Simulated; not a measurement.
# ScSi2: energies, forces and stress near the listed structure

How do energy, forces, pressure and gap of ScSi2 change under random distortions, swapped elements, distortions that keep the symmetry, other functionals? Each case is one self-consistent run.

Method: DFT PBE, scalar-relativistic, plane waves, PAW.

1 further run of the same task is left out (set aside as unsound or not needed).

### 1 Starting point

The structure is hexagonal, space group P6/mmm (No. 191). The conventional cell has a = 3.660 Å, b = 3.660 Å, c = 3.870 Å, α = 90.00°, β = 90.00°, γ = 120.00°. Sc (site symmetry 6/mmm) has 12 Si at 2.87 Å as nearest neighbours. Around Si (site symmetry -6m2) lie 3 Si at 2.11 Å and 6 Sc at 2.87 Å.

Structure file:

```cif
data_structure
_symmetry_space_group_name_H-M 'P6/mmm'
_symmetry_Int_Tables_number 191
_cell_length_a 3.6600
_cell_length_b 3.6600
_cell_length_c 3.8700
_cell_angle_alpha 90.000
_cell_angle_beta 90.000
_cell_angle_gamma 120.000
_cell_volume 44.90
loop_
_atom_site_label
_atom_site_type_symbol
_atom_site_symmetry_multiplicity
_atom_site_Wyckoff_symbol
_atom_site_fract_x
_atom_site_fract_y
_atom_site_fract_z
_atom_site_occupancy
Sc1 Sc 1 a 0.00000 0.00000 0.00000 1
Si1 Si 2 d 0.33333 0.66667 0.50000 1
```

The structure comes from the Crystallography Open Database.

### 2 One element swapped, cell strained: Sc → Y, first probe

Against the listed cell: Y takes all sites of Sc, and lengths are scaled by 1.031 as a first guess of the size; strain xx, yy, zz, yz, xz, xy = +2.4, +2.4, +2.4, +0.0, +0.0, +0.0 %.

input.yaml

```yaml
crystal:
  lattice:
    - [3.8625307148, 0.0, 0.0]
    - [-1.9312653574, 3.3450497219, 0.0]
    - [0.0, 0.0, 4.0841527684]
  atoms:
    - { symbol: "Y", position: [0.0, 0.0, 0.0] }
    - { symbol: Si, position: [0.3333333333, 0.6666666667, 0.5] }
    - { symbol: Si, position: [0.6666666667, 0.3333333333, 0.5] }
basis:
  ecutwfc: 420
kpoints:
  mp_grid: { grid: [6, 6, 4] }
hamiltonian:
  xc: pbe
scf:
  occupations: { method: gaussian, width: 0.1 }
output:
  forces: true
  stress: true
  eigenvalues: true
```

Output (excerpt; [...] marks lines left out):

```text
Warning: RAYON_NUM_THREADS=1 ignored (pool sized by the plan → 1); use --threads N
[...]
Pseudopotentials: kind: paw
Pseudopotential: Y, paw, valence charge 11, recommended cutoff 420 eV (normal), Y.paw
Pseudopotential: Si, paw, valence charge 4, recommended cutoff 420 eV (normal), Si.paw
Functional definition: PBE
[...]
Crystal: 3 atoms, lattice volume = 52.769 Å³
Basis set: ecut = 420 eV, 1057 PW (Γ), exchange–correlation on 54×54×60 points (8 copies of the dense FFT grid, shifted against one another)
Bands: 14, of which v1, the nominal top of the filled ones, is band 10 counted from 1 (9 counted from 0)
Symmetry: 24 space group operations
Space group: P6/mmm (ITA 191), of the structure as read, at distance tolerance 3.8e-5 Å
k-points: 21 of 144
[...]
SCF iter   1: F=—  HF=-5121.665331 eV  |F-HF|=—  |Δ(HF+E_count)|=         —  Δρ=1.14e-3  dr2=9.98e-4  ethr=1.77e-3  ⟨swp⟩=5.3  Hψ=1714  notcnv=0
[...]
SCF iter   6: F=-5121.665028 eV  HF=-5121.665028 eV  |F-HF|=8.80e-9  |Δ(HF+E_count)|=   3.41e-8  Δρ=2.72e-6  dr2=1.11e-8  ethr=5.26e-10  ⟨swp⟩=4.8  Hψ=1012  notcnv=0
[...]
SCF converged after 6 iterations
Free energy (F): -5121.665028 eV
[...]
E sigma→0 (E₀):  -5121.660103 eV
Entropy (-TS):   -0.009850 eV (-3.283 meV/atom)
Fermi energy:    12.391179 eV
[...]
--- Forces (eV/Å), atoms counted from 1 ---
  atom   1  Y      0.00000000     0.00000000     0.00000000
  atom   2  Si    -0.00000000     0.00000000     0.00000000
  atom   3  Si     0.00000000    -0.00000000     0.00000000
[...]
--- Stress (GPa, compression-positive) ---
       16.111638       0.000000       0.000000
       -0.000000      16.111638       0.000000
        0.000000       0.000000       2.213987
  P = ⅓ Tr σ = 11.4791 GPa (114.791 kbar)
--- Band table (eV; the first three rows and the last of 21) ---
  k-point 0: bands = ["-30.3929", "-10.5017", "-10.3549", "-10.3549", "-0.7618", "8.6861", "8.6861", "9.1069", "10.1916", "12.0145", "13.2772", "13.2772", "14.6873", "14.6873"]
[...]
```

Run time: 1.1 s. Hardware: 1 thread of an x86-64 CPU, shared host; peak memory 0.35 GiB.

### 3 Substitution of an element, cell strained: Sc → Y

Edit input.yaml of step 2 so:

```diff
@@ -12,3 +12,3 @@
 kpoints:
-  mp_grid: { grid: [6, 6, 4] }
+  mp_grid: { grid: [12, 12, 10] }
 hamiltonian:
```

Output (excerpt; [...] marks lines left out):

```text
Warning: RAYON_NUM_THREADS=1 ignored (pool sized by the plan → 1); use --threads N
[...]
[... 4 set-up lines as earlier in the session ...]
[...]
Crystal: 3 atoms, lattice volume = 52.769 Å³
Basis set: ecut = 420 eV, 1057 PW (Γ), exchange–correlation on 54×54×60 points (8 copies of the dense FFT grid, shifted against one another)
Bands: 14, of which v1, the nominal top of the filled ones, is band 10 counted from 1 (9 counted from 0)
[... 2 set-up lines as earlier in the session ...]
k-points: 114 of 1440
[...]
SCF iter   1: F=—  HF=-5121.628714 eV  |F-HF|=—  |Δ(HF+E_count)|=         —  Δρ=1.09e-3  dr2=3.87e-4  ethr=1.77e-3  ⟨swp⟩=5.1  Hψ=9339  notcnv=0
[...]
SCF iter   7: F=-5121.628533 eV  HF=-5121.628533 eV  |F-HF|=2.23e-8  |Δ(HF+E_count)|=   2.79e-8  Δρ=4.03e-6  dr2=2.78e-8  ethr=5.26e-10  ⟨swp⟩=4.0  Hψ=4697  notcnv=0
[...]
SCF converged after 7 iterations
Free energy (F): -5121.628533 eV
[...]
E sigma→0 (E₀):  -5121.623645 eV
Entropy (-TS):   -0.009775 eV (-3.258 meV/atom)
Fermi energy:    12.119127 eV
[...]
--- Forces (eV/Å), atoms counted from 1 ---
  atom   1  Y      0.00000000    -0.00000000     0.00000000
  atom   2  Si     0.00000000     0.00000000     0.00000000
  atom   3  Si    -0.00000000    -0.00000000     0.00000000
[...]
--- Stress (GPa, compression-positive) ---
       15.721029      -0.000000       0.000000
        0.000000      15.721029       0.000000
        0.000000       0.000000       2.440743
  P = ⅓ Tr σ = 11.2943 GPa (112.943 kbar)
--- Band table (eV; the first three rows and the last of 114) ---
  k-point 0: bands = ["-30.3885", "-10.4873", "-10.3569", "-10.3569", "-0.7511", "8.6944", "8.6944", "9.1105", "10.1887", "12.0174", "13.2927", "13.2927", "14.6932", "14.6932"]
[...]
```

Wall time 5 s (1 thread of an x86-64 CPU, shared host); peak memory 0.42 GiB.

### 4 Functional and cell changed: LDA

Against the listed cell: strain xx, yy, zz, yz, xz, xy = -2.1, -2.1, -5.1, +0.0, +0.0, +0.0 %.

input.yaml

```yaml
crystal:
  lattice:
    - [3.5816381382, 0.0, 0.0]
    - [-1.7908190691, 3.1017896149, 0.0]
    - [0.0, 0.0, 3.6710433]
  atoms:
    - { symbol: Sc, position: [0.0, 0.0, 0.0] }
    - { symbol: Si, position: [0.3333333333, 0.6666666667, 0.5] }
    - { symbol: Si, position: [0.6666666667, 0.3333333333, 0.5] }
basis:
  ecutwfc: 420
kpoints:
  mp_grid: { grid: [15, 15, 12] }
hamiltonian:
  xc: lda
scf:
  occupations: { method: gaussian, width: 0.1 }
output:
  forces: true
  stress: true
  eigenvalues: true
  populations: true
```

Output (excerpt; [...] marks lines left out):

```text
Warning: RAYON_NUM_THREADS=1 ignored (pool sized by the plan → 1); use --threads N
[...]
[... 1 set-up line as earlier in the session ...]
Pseudopotential: Sc, paw, valence charge 11, recommended cutoff 420 eV (normal), Sc.paw
[... 1 set-up line as earlier in the session ...]
Functional definition: SPW92
[...]
Crystal: 3 atoms, lattice volume = 40.783 Å³
Basis set: ecut = 420 eV, 787 PW (Γ)
Bands: 14, of which v1, the nominal top of the filled ones, is band 10 counted from 1 (9 counted from 0)
[... 1 set-up line as earlier in the session ...]
Space group: P6/mmm (ITA 191), of the structure as read, at distance tolerance 3.4e-5 Å
k-points: 189 of 2700
[...]
SCF iter   1: F=—  HF=-3306.608500 eV  |F-HF|=—  |Δ(HF+E_count)|=         —  Δρ=5.23e-3  dr2=9.95e-3  ethr=1.77e-3  ⟨swp⟩=5.1  Hψ=15511  notcnv=0
[...]
SCF converged after 6 iterations
Free energy (F): -3306.606182 eV
[...]
E sigma→0 (E₀):  -3306.602115 eV
Entropy (-TS):   -0.008133 eV (-2.711 meV/atom)
Fermi energy:    13.753937 eV
[...]
--- Forces (eV/Å), atoms counted from 1 ---
  atom   1  Sc     0.00000000    -0.00000000     0.00000000
  atom   2  Si    -0.00000000    -0.00000000     0.00000000
  atom   3  Si    -0.00000000     0.00000000    -0.00000000
[...]
--- Stress (GPa, compression-positive) ---
       50.410948      -0.000000      -0.000000
        0.000000      50.410948       0.000000
       -0.000000       0.000000       6.785083
  P = ⅓ Tr σ = 35.8690 GPa (358.690 kbar)
--- Band table (eV; the first three rows and the last of 189) ---
  k-point 0: bands = ["-34.9805", "-14.0124", "-13.9185", "-13.9185", "-0.5191", "10.0518", "10.0518", "10.5259", "11.4832", "14.8461", "14.8461", "15.1345", "15.5315", "15.5315"]
[...]
--- Löwdin populations: 3 sites ---
  site symbol       q [e]
     0     Sc     10.6115
     1     Si      4.0842
     2     Si      4.0842
  spilling = 0.011587 (of n_electrons = 19.000000)
```

It took 6.8 s on 1 thread of an x86-64 CPU, shared host; peak memory 0.42 GiB.

Per atom:

```tsv
atom	Löwdin electrons
Sc1	10.61
Si2	4.08
Si3	4.08
```

The Löwdin counts miss 0.22 of the 19 electrons, which the atomic orbitals do not span, so they are no charges.

### 5 Another functional, on a distorted cell: r2SCAN

What differs from the listed cell: strain xx, yy, zz, yz, xz, xy = +0.8, +0.8, +3.8, +0.0, +0.0, +0.0 %.

input.yaml

```yaml
crystal:
  lattice:
    - [3.6889127004, 0.0, 0.0]
    - [-1.8444563502, 3.1946921109, 0.0]
    - [0.0, 0.0, 4.016673]
  atoms:
    - { symbol: Sc, position: [0.0, 0.0, 0.0] }
    - { symbol: Si, position: [0.3333333333, 0.6666666667, 0.5] }
    - { symbol: Si, position: [0.6666666667, 0.3333333333, 0.5] }
basis:
  ecutwfc: 500
kpoints:
  mp_grid: { grid: [15, 15, 12] }
hamiltonian:
  xc: r2scan
scf:
  occupations: { method: gaussian, width: 0.1 }
output:
  forces: true
  stress: true
  eigenvalues: true
```

Output (excerpt; [...] marks lines left out):

```text
Warning: RAYON_NUM_THREADS=1 ignored (pool sized by the plan → 1); use --threads N
[...]
[... 1 set-up line as earlier in the session ...]
Pseudopotential: Sc, paw, valence charge 11, recommended cutoff 500 eV (meta_gga), Sc.paw
Pseudopotential: Si, paw, valence charge 4, recommended cutoff 500 eV (meta_gga), Si.paw
Functional definition: r2SCAN
[...]
Crystal: 3 atoms, lattice volume = 47.336 Å³
Basis set: ecut = 500 eV, 1203 PW (Γ), exchange–correlation on 108×108×120 points (64 copies of the dense FFT grid, shifted against one another)
Bands: 14, of which v1, the nominal top of the filled ones, is band 10 counted from 1 (9 counted from 0)
[... 1 set-up line as earlier in the session ...]
Space group: P6/mmm (ITA 191), of the structure as read, at distance tolerance 3.6e-5 Å
k-points: 189 of 2700
[...]
SCF iter   1: F=—  HF=-3419.138067 eV  |F-HF|=—  |Δ(HF+E_count)|=         —  Δρ=9.11e-3  dr2=4.72e-2  dr2_τ=3.67e-2  ethr=1.77e-3  ⟨swp⟩=5.1  Hψ=15760  notcnv=0
[...]
SCF iter   7: F=-3419.190659 eV  HF=-3419.190659 eV  |F-HF|=9.37e-11  |Δ(HF+E_count)|=   9.06e-8  Δρ=3.15e-6  dr2=5.45e-9  dr2_τ=5.57e-11  ethr=5.26e-10  ⟨swp⟩=5.9  Hψ=11859  notcnv=0
[...]
SCF converged after 7 iterations
Free energy (F): -3419.190659 eV
[...]
E sigma→0 (E₀):  -3419.186727 eV
Entropy (-TS):   -0.007865 eV (-2.622 meV/atom)
Fermi energy:    12.059677 eV
[...]
--- Forces (eV/Å), atoms counted from 1 ---
  atom   1  Sc     0.00000000    -0.00000000     0.00000000
  atom   2  Si     0.00000000     0.00000000     0.00000000
  atom   3  Si     0.00000000     0.00000000     0.00000000
[...]
--- Stress (GPa, compression-positive) ---
       28.616326       0.000000       0.000000
       -0.000000      28.616326       0.000000
        0.000000       0.000000      -6.034769
  P = ⅓ Tr σ = 17.0660 GPa (170.660 kbar)
--- Band table (eV; the first three rows and the last of 189) ---
  k-point 0: bands = ["-40.0115", "-17.7045", "-17.6429", "-17.6429", "-2.3630", "7.9044", "8.5474", "8.5474", "9.9695", "13.1759", "13.1759", "13.4111", "13.7335", "13.7335"]
[...]
```

It took 18 s on 1 thread of an x86-64 CPU, shared host; peak memory 0.58 GiB.

### 6 Random moves and strain, cell strained

The change: strain xx, yy, zz, yz, xz, xy = +1.6, +3.3, +2.1, +0.1, -0.6, +0.2 %; atoms moved by 0.10 Å root mean square, at most 0.13 Å.

input.yaml

```yaml
crystal:
  lattice:
    - [3.7181926901, 0.0062585978, -0.022728592]
    - [-1.8536762404, 3.2726742031, 0.013075908]
    - [-0.0240327, 0.0020898, 3.9515796]
  atoms:
    - { symbol: Sc, position: [-0.0183919042, -0.0012209543, 0.0293074935] }
    - { symbol: Si, position: [0.3520457041, 0.6649219956, 0.4915529716] }
    - { symbol: Si, position: [0.6663446226, 0.3362958038, 0.4791395349] }
basis:
  ecutwfc: 420
kpoints:
  mp_grid: { grid: [12, 12, 10] }
hamiltonian:
  xc: pbe
scf:
  occupations: { method: gaussian, width: 0.1 }
output:
  forces: true
  stress: true
  eigenvalues: true
  populations: true
```

Output (excerpt; [...] marks lines left out):

```text
Warning: RAYON_NUM_THREADS=1 ignored (pool sized by the plan → 1); use --threads N
[...]
[... 4 set-up lines as earlier in the session ...]
[...]
Crystal: 3 atoms, lattice volume = 48.129 Å³
Basis set: ecut = 420 eV, 931 PW (Γ), exchange–correlation on 50×54×54 points (8 copies of the dense FFT grid, shifted against one another)
Bands: 14, of which v1, the nominal top of the filled ones, is band 10 counted from 1 (9 counted from 0)
Symmetry: 1 space group operations
Space group: P1 (ITA 1), of the structure as read, at distance tolerance 3.6e-5 Å
k-points: 724 of 1440 (time reversal used)
[...]
SCF converged after 6 iterations
Free energy (F): -3407.868543 eV
[...]
E sigma→0 (E₀):  -3407.863418 eV
Entropy (-TS):   -0.010250 eV (-3.417 meV/atom)
Fermi energy:    11.649772 eV
[...]
--- Forces (eV/Å), atoms counted from 1 ---
  atom   1  Sc     0.33724707     0.04474478    -1.36985552
  atom   2  Si    -1.98139573     0.81143670     0.77366238
  atom   3  Si     1.64413705    -0.85618866     0.59629436
[...]
--- Stress (GPa, compression-positive) ---
       26.630707      -6.420581      -1.095362
       -6.420581      21.271898      -0.015274
       -1.095362      -0.015275      -2.982629
  P = ⅓ Tr σ = 14.9733 GPa (149.733 kbar)
--- Band table (eV; the first three rows and the last of 724) ---
  k-point 0: bands = ["-38.0745", "-16.7492", "-16.7182", "-16.6961", "-1.7277", "8.0660", "8.1293", "8.5204", "9.9589", "12.0644", "12.2899", "12.6325", "13.4858", "13.7372"]
[...]
--- Löwdin populations: 3 sites ---
  site symbol       q [e]
     0     Sc     10.4322
     1     Si      4.1721
     2     Si      4.1716
  spilling = 0.011792 (of n_electrons = 19.000000)
```

It took 51 s on 1 thread of an x86-64 CPU, shared host; peak memory 0.82 GiB.

Site by site:

```tsv
atom	Löwdin electrons
Sc1	10.43
Si2	4.17
Si3	4.17
```

The Löwdin counts miss 0.22 of the 19 electrons, which the atomic orbitals do not span, so they are no charges.

### 7 A change within the space group

The change: strain xx, yy, zz, yz, xz, xy = -2.5, -2.5, -5.5, +0.0, +0.0, +0.0 %.

input.yaml

```yaml
crystal:
  lattice:
    - [3.5675837432, 0.0, 0.0]
    - [-1.7837918716, 3.0896181517, 0.0]
    - [0.0, 0.0, 3.6561825]
  atoms:
    - { symbol: Sc, position: [0.0, 0.0, 0.0] }
    - { symbol: Si, position: [0.3333333333, 0.6666666667, 0.5] }
    - { symbol: Si, position: [0.6666666667, 0.3333333333, 0.5] }
basis:
  ecutwfc: 420
kpoints:
  mp_grid: { grid: [15, 15, 12] }
hamiltonian:
  xc: pbe
scf:
  occupations: { method: gaussian, width: 0.1 }
output:
  forces: true
  stress: true
  eigenvalues: true
```

Output (excerpt; [...] marks lines left out):

```text
Warning: RAYON_NUM_THREADS=1 ignored (pool sized by the plan → 1); use --threads N
[...]
[... 4 set-up lines as earlier in the session ...]
[...]
Crystal: 3 atoms, lattice volume = 40.300 Å³
Basis set: ecut = 420 eV, 763 PW (Γ), exchange–correlation on 48×48×50 points (8 copies of the dense FFT grid, shifted against one another)
Bands: 14, of which v1, the nominal top of the filled ones, is band 10 counted from 1 (9 counted from 0)
[... 2 set-up lines as earlier in the session ...]
k-points: 189 of 2700
[...]
SCF iter   1: F=—  HF=-3406.895143 eV  |F-HF|=—  |Δ(HF+E_count)|=         —  Δρ=2.50e-3  dr2=4.19e-3  ethr=1.77e-3  ⟨swp⟩=5.1  Hψ=15449  notcnv=0
[...]
SCF iter   7: F=-3406.894285 eV  HF=-3406.894285 eV  |F-HF|=3.50e-9  |Δ(HF+E_count)|=   4.11e-8  Δρ=2.29e-6  dr2=4.00e-9  ethr=5.26e-10  ⟨swp⟩=5.1  Hψ=9065  notcnv=0
[...]
SCF converged after 7 iterations
Free energy (F): -3406.894285 eV
[...]
E sigma→0 (E₀):  -3406.890289 eV
Entropy (-TS):   -0.007992 eV (-2.664 meV/atom)
Fermi energy:    14.203844 eV
[...]
--- Forces (eV/Å), atoms counted from 1 ---
  atom   1  Sc    -0.00000000     0.00000000     0.00000000
  atom   2  Si     0.00000000     0.00000000     0.00000000
  atom   3  Si    -0.00000000    -0.00000000     0.00000000
[...]
--- Stress (GPa, compression-positive) ---
       63.605589       0.000000       0.000000
       -0.000000      63.605589       0.000000
        0.000000       0.000000      16.375997
  P = ⅓ Tr σ = 47.8624 GPa (478.624 kbar)
--- Band table (eV; the first three rows and the last of 189) ---
  k-point 0: bands = ["-34.9925", "-13.7428", "-13.6521", "-13.6521", "-0.2174", "10.4583", "10.4583", "10.9067", "11.8922", "15.2637", "15.2637", "15.6763", "16.0453", "16.0453"]
[...]
```

It took 5.1 s on 1 thread of an x86-64 CPU, shared host; peak memory 0.44 GiB.

### 8 Random moves and strain, cell strained

Against the listed cell: strain xx, yy, zz, yz, xz, xy = +0.5, -1.6, +0.9, -2.0, -1.1, +1.9 %; atoms moved by 0.03 Å root mean square, at most 0.04 Å.

input.yaml

```yaml
crystal:
  lattice:
    - [3.6765419048, 0.0713333749, -0.0392717862]
    - [-1.7764944376, 3.0822247589, -0.0437571441]
    - [-0.0415251, -0.0774, 3.9037077]
  atoms:
    - { symbol: Sc, position: [0.0017377565, 0.0029782451, -0.0096459948] }
    - { symbol: Si, position: [0.3327505243, 0.6646759118, 0.508751938] }
    - { symbol: Si, position: [0.6655117192, 0.3323458431, 0.5008940568] }
basis:
  ecutwfc: 420
kpoints:
  mp_grid: { grid: [12, 12, 10] }
hamiltonian:
  xc: pbe
scf:
  occupations: { method: gaussian, width: 0.1 }
output:
  forces: true
  stress: true
  eigenvalues: true
```

Output (excerpt; [...] marks lines left out):

```text
Warning: RAYON_NUM_THREADS=1 ignored (pool sized by the plan → 1); use --threads N
[...]
[... 4 set-up lines as earlier in the session ...]
[...]
Crystal: 3 atoms, lattice volume = 44.708 Å³
Basis set: ecut = 420 eV, 869 PW (Γ), exchange–correlation on 50×48×54 points (8 copies of the dense FFT grid, shifted against one another)
Bands: 14, of which v1, the nominal top of the filled ones, is band 10 counted from 1 (9 counted from 0)
[... 1 set-up line as earlier in the session ...]
Space group: P1 (ITA 1), of the structure as read, at distance tolerance 3.5e-5 Å
k-points: 724 of 1440 (time reversal used)
[...]
SCF iter   1: F=—  HF=-3407.499608 eV  |F-HF|=—  |Δ(HF+E_count)|=         —  Δρ=2.44e-3  dr2=3.87e-3  ethr=1.77e-3  ⟨swp⟩=5.1  Hψ=58866  notcnv=0
[...]
SCF iter   7: F=-3407.498835 eV  HF=-3407.498836 eV  |F-HF|=1.87e-8  |Δ(HF+E_count)|=   4.58e-8  Δρ=4.52e-6  dr2=2.27e-8  ethr=5.26e-10  ⟨swp⟩=4.8  Hψ=33574  notcnv=0
[...]
SCF converged after 7 iterations
Free energy (F): -3407.498835 eV
[...]
E sigma→0 (E₀):  -3407.494737 eV
Entropy (-TS):   -0.008197 eV (-2.732 meV/atom)
Fermi energy:    12.685991 eV
[...]
--- Forces (eV/Å), atoms counted from 1 ---
  atom   1  Sc     0.03729938     0.00882407     0.53353540
  atom   2  Si    -1.20272252    -0.43790289    -0.15183447
  atom   3  Si     1.16542409     0.42908048    -0.38171461
[...]
--- Stress (GPa, compression-positive) ---
       39.792674      -3.780931       0.350253
       -3.780931      42.988734       1.783353
        0.350253       1.783353       1.080207
  P = ⅓ Tr σ = 27.9539 GPa (279.539 kbar)
--- Band table (eV; the first three rows and the last of 724) ---
  k-point 0: bands = ["-36.8820", "-15.5911", "-15.5289", "-15.4891", "-1.2202", "8.9871", "9.1406", "9.4512", "10.5955", "13.2717", "14.0459", "14.2133", "14.3808", "14.5119"]
[...]
```

Run time: 37 s. Hardware: 1 thread of an x86-64 CPU, shared host; peak memory 0.81 GiB.

### 9 Results

| step | case | energy (meV/atom) | pressure (GPa) | largest force (eV/Å) | gap on the mesh (eV) |
| --- | --- | --- | --- | --- | --- |
| 3 | substitution of an element, cell strained: Sc → Y | n/a | 11.3 | 0.00 | 0.00 |
| 4 | functional and cell changed: LDA | n/a | 35.9 | 0.00 | 0.00 |
| 5 | another functional, on a distorted cell: r2SCAN | n/a | 17.1 | 0.00 | 0.00 |
| 6 | random moves and strain, cell strained | +0.0 | 15.0 | 2.28 | 0.00 |
| 7 | a change within the space group | +324.4* | 47.9 | 0.00 | 0.00 |
| 8 | random moves and strain, cell strained | +122.9 | 28.0 | 1.30 | 0.00 |

Energies are counted from step 6, with the smearing taken to zero; a star marks another k mesh, which can shift energies by itself, so starred rows don't rank against the others. Other atoms or functionals have another zero of energy (n/a). A gap of 0.00 means none on the mesh at this level.

What this shows: Among the distorted cells of the listed formula and level the largest force, 2.28 eV/Å, acts on Si2 in step 6. The distorted cells of the listed formula and level show no gap on the mesh.
